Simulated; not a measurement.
# CH4BNOS: energies of removing a hydrogen

A script is to give energies of removing a hydrogen; the system is CH4BNOS.

Program: an electronic-structure code, driven from Python. Level of theory: CAM-B3LYP/6-31G. These are calculated values, not measurements.

**1. The structure**

Bond lengths: S1–C2 1.820 Å, C2–N3 1.411 Å, N3–B4 1.620 Å, C2–O5 1.387 Å, B4–O5 1.517 Å, S1–H6 1.483 Å, C2–H7 1.086 Å, N3–H8 0.994 Å, B4–H9 1.112 Å. Angles: S1–C2–N3 109.6°, S1–C2–O5 111.3°, S1–C2–H7 114.8°, N3–C2–O5 96.0°, N3–C2–H7 112.4°, O5–C2–H7 111.1°, C2–S1–H6 90.8°, C2–N3–B4 87.9°, C2–N3–H8 112.0°, B4–N3–H8 106.4°, N3–B4–O5 83.0°, N3–B4–H9 127.6°, O5–B4–H9 131.4°, C2–O5–B4 93.1°.

No structure file is read: the coordinates are typed or built in the script.

**2. The script**

bde_ch4bnos.py reads:

```python
# -*- coding: utf-8 -*-
'''Cost of removing each kind of hydrogen from CH4BNOS, fragments frozen.'''

from dataclasses import dataclass

import dft as az


@dataclass(frozen=True)
class Settings:
    basis: str = '6-31G'
    xc: str = 'cam_b3lyp'


cfg = Settings()


def energy_of(molecule, charge=0, unpaired=0):
    calc = molecule.calculation().basis(gaussian=cfg.basis).functional(cfg.xc)
    if charge:
        calc = calc.charge(charge)
    if unpaired:
        calc = calc.spin('collinear', total=unpaired)
    return calc.run().report['free_energy_ev']

GEOMETRY = '''
S    -0.36980    0.77930    1.92860
C    -0.44640    0.18760    0.20960
N     0.12310   -1.10030    0.12660
B     1.28870   -0.46120   -0.79970
O     0.50160    0.81750   -0.58260
H    -0.91800    2.09630    1.52270
H    -1.43160    0.23560   -0.24560
H    -0.40370   -1.70300   -0.46210
H     1.74460   -0.89810   -1.71460
'''

def without(molecule, index):
    rest = az.Crystal.molecule()
    for i, site in enumerate(molecule.cartesian_sites):
        if i != index:
            rest = rest.atom(site.symbol, site.position_ang)
    return rest

ch4bnos = az.Crystal.molecule()
for line in GEOMETRY.strip().splitlines():
    symbol, *xyz = line.split()
    ch4bnos = ch4bnos.atom(symbol, [float(v) for v in xyz])

whole = energy_of(ch4bnos, 0)
hydrogen = energy_of(az.Crystal.molecule().atom('H', (0, 0, 0)), 0, 1)
print(f'E(molecule) = {whole:.5f} eV, E(H) = {hydrogen:.5f} eV')
for index in [5, 6, 7]:
    radical = energy_of(without(ch4bnos, index), 0, 1)
    print(f'H{index}: homolysis {(radical + hydrogen - whole):.3f} eV')
```

**3. What the engine is handed**

The package turns the script's settings into the engine's input (first run):

```yaml
crystal:
  periodic: [false, false, false]
  atoms:
    - { symbol: S, position_ang: [-0.3698, 0.7793, 1.9286] }
    - { symbol: C, position_ang: [-0.4464, 0.1876, 0.2096] }
    - { symbol: "N", position_ang: [0.1231, -1.1003, 0.1266] }
    - { symbol: B, position_ang: [1.2887, -0.4612, -0.7997] }
    - { symbol: O, position_ang: [0.5016, 0.8175, -0.5826] }
    - { symbol: H, position_ang: [-0.918, 2.0963, 1.5227] }
    - { symbol: H, position_ang: [-1.4316, 0.2356, -0.2456] }
    - { symbol: H, position_ang: [-0.4037, -1.703, -0.4621] }
    - { symbol: H, position_ang: [1.7446, -0.8981, -1.7146] }
basis:
  gaussian:
    orbitals: "6-31G"
hamiltonian:
  xc: cam_b3lyp
```

**4. The run**

Command:

```bash
> python bde_ch4bnos.py
```

Output:

```text
E(molecule) = -16144.11425 eV, E(H) = -13.51936 eV
H5: homolysis 3.321 eV
H6: homolysis 4.515 eV
H7: homolysis 4.693 eV
```

Run time: 22 s. Hardware: 1 thread of Arm Neoverse V1, shared host; peak memory 0.25 GiB.

**5. What changed from run to run**

The engine's inputs for some of the other runs:

Run 2, against run 1:

```diff
@@ -4,9 +4 @@
-    - { symbol: S, position_ang: [-0.3698, 0.7793, 1.9286] }
-    - { symbol: C, position_ang: [-0.4464, 0.1876, 0.2096] }
-    - { symbol: "N", position_ang: [0.1231, -1.1003, 0.1266] }
-    - { symbol: B, position_ang: [1.2887, -0.4612, -0.7997] }
-    - { symbol: O, position_ang: [0.5016, 0.8175, -0.5826] }
-    - { symbol: H, position_ang: [-0.918, 2.0963, 1.5227] }
-    - { symbol: H, position_ang: [-1.4316, 0.2356, -0.2456] }
-    - { symbol: H, position_ang: [-0.4037, -1.703, -0.4621] }
-    - { symbol: H, position_ang: [1.7446, -0.8981, -1.7146] }
+    - { symbol: H, position_ang: [0.0, 0.0, 0.0] }
@@ -17,0 +10,3 @@
+magnetization:
+  spin_polarized: true
+  initial_magnetization: 1.0
```

Run 3, against run 1:

```diff
@@ -9 +8,0 @@
-    - { symbol: H, position_ang: [-0.918, 2.0963, 1.5227] }
@@ -17,0 +17,3 @@
+magnetization:
+  spin_polarized: true
+  initial_magnetization: 1.0
```

Run 4, against run 1:

```diff
@@ -10 +9,0 @@
-    - { symbol: H, position_ang: [-1.4316, 0.2356, -0.2456] }
@@ -17,0 +17,3 @@
+magnetization:
+  spin_polarized: true
+  initial_magnetization: 1.0
```

**6. What the script built**

Run 5 starts from these 8 atoms:

```xyz
8

S    -0.370    0.779    1.929
C    -0.446    0.188    0.210
N     0.123   -1.100    0.127
B     1.289   -0.461   -0.800
O     0.502    0.818   -0.583
H    -0.918    2.096    1.523
H    -1.432    0.236   -0.246
H     1.745   -0.898   -1.715
```

Lines on the test bed's own set-up are left out of the output.

A comment line of the script is reworded here; the code is as run.

**7. What each run gave**

The 5 runs, in the order started:

```
run   system  unpaired or total moment  energy (eV)  <S²>  SCF cycles  CPU time (s)
  1  CH4BNOS                   not set  -16144.1143  0.00          18           2.4
  2        H                         1     -13.5194  0.75           8          0.08
  3  CH3BNOS                         1  -16127.2737  0.75          36           7.3
  4  CH3BNOS                         1  -16126.0796  0.76          22             4
  5  CH3BNOS                         1  -16125.9015  0.75          43           7.3
```

Totals carry meaning only in balanced differences at one level of theory.

**8. What came out**

```
                                              quantity                          value
weakest bond to hydrogen among those tried (homolysis)  H5 (counted from 0), 3.321 eV
                                         runs compared                              5
```

**Reading.** The fragments aren't relaxed and zero-point energy is left out, so these aren't bond dissociation enthalpies. All 5 runs converged, in 8 to 43 cycles. The geometry is a force-field or estimated start, not a minimum of this method, and the basis set is short of its limit. All parts are taken at fixed geometry, without zero-point energy.
